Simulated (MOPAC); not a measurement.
**PM6-ORG run of KNH2 (SMILES [NH2][K])**

What is the vertical ionisation energy of KNH2 at PM6-ORG? 

Program for the calculation: MOPAC 23.2.5.

9 further runs of the same task are left out: 9 set aside as unsound or not needed.

## 1. Starting point

The species is KNH2 (4 atoms), meant as a singlet with charge 0. As SMILES, `[NH2][K]`. Geometry: optimised at PM6-ORG.

Bond lengths: N1–K2 2.497 Å, N1–H3 0.972 Å, N1–H4 0.972 Å. Angles: K2–N1–H3 128.3°, K2–N1–H4 128.3°, H3–N1–H4 103.5°.

## 2. Vibrational wavenumbers at PM6-ORG

run.mop

```
PM6-ORG FORCE THERMO AUX(PRECISION=6) THREADS=1
frequencies of H2KN

N -0.275489 1 0.047878 1 -0.188084 1
K 1.803431 1 -0.393222 1 1.122124 1
H -1.162093 1 -0.327204 1 -0.054799 1
H -0.391371 1 0.635678 1 -0.953320 1
```

Launch:

```
$ mopac run.mop
```

run.out, shortened:

```text
MOPAC v23.2.5
PM6-ORG CALCULATION RESULTS
[...]
           Empirical Formula: H2 N K  =     4 atoms
      MOLECULAR POINT GROUP   :   C2v
[...]
 DIPOLE           X         Y         Z       TOTAL
 POINT-CHG.     8.879    -0.000     0.000     8.879
 HYBRID        -0.962    -0.000     0.000     0.962
 SUM            7.916    -0.000     0.000     7.916
          GRADIENT NORM =   0.00738
[...]
          ZERO POINT ENERGY      13.593 KCAL/MOL
[...]
 FREQUENCY           342.50         N 1 -- H 3         +32.3% ( 59.8%)      0.0%
[...]
 FREQUENCY           370.43         N 1 -- K 2         +37.5% (193.8%)    100.0%
[...]
 FREQUENCY           469.60         N 1 -- H 3         +24.8% (205.6%)      5.3%
[...]
 FREQUENCY          1994.52         N 1 -- H 3         +28.9% ( 58.1%)     11.7%
[...]
 FREQUENCY          2990.95         N 1 -- H 4         +26.8% ( 74.6%)     96.9%
[...]
 FREQUENCY          3340.23         N 1 -- H 4         +25.6% ( 65.5%)     99.5%
[...]
   TEMP. (K)   PARTITION FUNCTION   H.O.F.    ENTHALPY  HEAT CAPACITY ENTROPY
                                   KCAL/MOL   CAL/MOLE    CAL/K/MOL  CAL/K/MOL
 298.00  VIB.     0.1657D+01                   599.9338     4.4521     3.0164
         ROT.     0.3160D+04                   888.2803     2.9808    18.9942
         INT.     0.5235D+04                  1488.2141     7.4329    22.0106
         TRA.     0.3956D+27                  1480.4672     4.9680    37.9403
         TOT.                       35.012    2968.6812    12.4009    59.9508
 200.00  VIB.     0.1216D+01                   217.7467     3.1908     1.4778
         ROT.     0.1737D+04                   596.1613     2.9808    17.8055
[...]
           FORCE CONSTANT IN CARTESIAN COORDINATES (Millidynes/A)
    ATOM   CHEMICAL       X               Y               Z
   NUMBER   SYMBOL  FORCE CONSTANT  FORCE CONSTANT  FORCE CONSTANT
      1       N        6.075486        5.974816        0.174395
      2       K        0.919649        0.035388        0.006624
      3       H        2.401141        4.409326        0.030391
      4       H        2.401123        4.409343        0.030391
[...]
 * JOB ENDED NORMALLY *
[...]
```

Wall time 0.08 s (1 thread of Arm Neoverse N1, shared host).

## 3. The doublet cation: a single-point energy at PM6-ORG

run.mop

```
PM6-ORG 1SCF CHARGE=1 DISP THREADS=1 AUX(PRECISION=6)
PM6-ORG energy

N     -0.275489 1     0.047878 1    -0.188084 1
K      1.803431 1    -0.393222 1     1.122124 1
H     -1.162093 1    -0.327204 1    -0.054799 1
H     -0.391371 1     0.635678 1    -0.953320 1
```

Launch:

```
$ mopac run.mop
```

run.out, shortened:

```text
MOPAC v23.2.5
PM6-ORG CALCULATION RESULTS
[...]
           Empirical Formula: H2 N K  =     4 atoms
      MOLECULAR POINT GROUP   :   C2v
[...]
     SCF FIELD WAS ACHIEVED
[...]
                              SUM =        152.17601 KCAL/MOL = FINAL HEAT OF FORMATION
          TOTAL ENERGY            =       -206.08594 EV
          ELECTRONIC ENERGY       =       -351.28967 EV
          CORE-CORE REPULSION     =        145.20374 EV
          COSMO AREA              =        138.84 SQUARE ANGSTROMS
          COSMO VOLUME            =        150.27 CUBIC ANGSTROMS
          IONIZATION POTENTIAL    =         16.049479 EV
          ALPHA SOMO LUMO (EV)    =        -16.049 -3.572
          BETA  SOMO LUMO (EV)    =        -16.512 -4.822
          NO. OF ALPHA ELECTRONS  =          4
          NO. OF BETA  ELECTRONS  =          3
          MOLECULAR WEIGHT        =         55.1208         POINT GROUP:  C2v
[...]
                             CARTESIAN COORDINATES
   1    N       -0.275489000     0.047878000    -0.188084000
   2    K        1.803431000    -0.393222000     1.122124000
   3    H       -1.162093000    -0.327204000    -0.054799000
   4    H       -0.391371000     0.635678000    -0.953320000
           Empirical Formula: H2 N K  =     4 atoms
      MOLECULAR POINT GROUP   :   C2v
[...]
              NET ATOMIC CHARGES AND DIPOLE CONTRIBUTIONS
  ATOM NO.   TYPE          CHARGE      No. of ELECS.   s-Pop       p-Pop
    1          N          -0.170324        5.1703     1.71508     3.45525
    2          K           0.880185        0.1198     0.00000     0.11982
    3          H           0.145074        0.8549     0.85493
    4          H           0.145066        0.8549     0.85493
 DIPOLE           X         Y         Z       TOTAL
 POINT-CHG.     1.096    -0.232     0.690     1.316
 HYBRID        -0.861     0.183    -0.543     1.035
 SUM            0.234    -0.050     0.147     0.281
[...]
                    (S**2)  =    0.756030
[...]
 * JOB ENDED NORMALLY *
[...]
```

Run time: 0.04 s. Hardware: 1 thread of Arm Neoverse N1, shared host.

## 4. What came out

At PM6-ORG:

| quantity | value |
| --- | --- |
| run 2, PM6-ORG: heat of formation | 35.0 kcal/mol |
| run 2, PM6-ORG: lowest harmonic wavenumber | 342 cm⁻¹ |
| run 2, PM6-ORG: highest harmonic wavenumber | 3340 cm⁻¹ |
| run 2, PM6-ORG: zero-point energy | 56.9 kJ/mol |
| doublet cation: total energy | -7.57352 Eh |
| doublet cation: HOMO energy (over α and β) | -16.05 eV |
| doublet cation: LUMO energy (over α and β) | -4.82 eV |
| doublet cation: dispersion energy | -18.82 kJ/mol |
| doublet cation: heat of formation | 152.2 kcal/mol |
| doublet cation: ⟨S²⟩ | 0.756 |
| vertical ionisation energy (to the doublet cation) | 5.081 eV |

In words: The vertical ionisation energy comes to 5.08 eV (117 kcal/mol). All 6 modes (run 2, PM6-ORG) are real, so the shape is a minimum at this level.
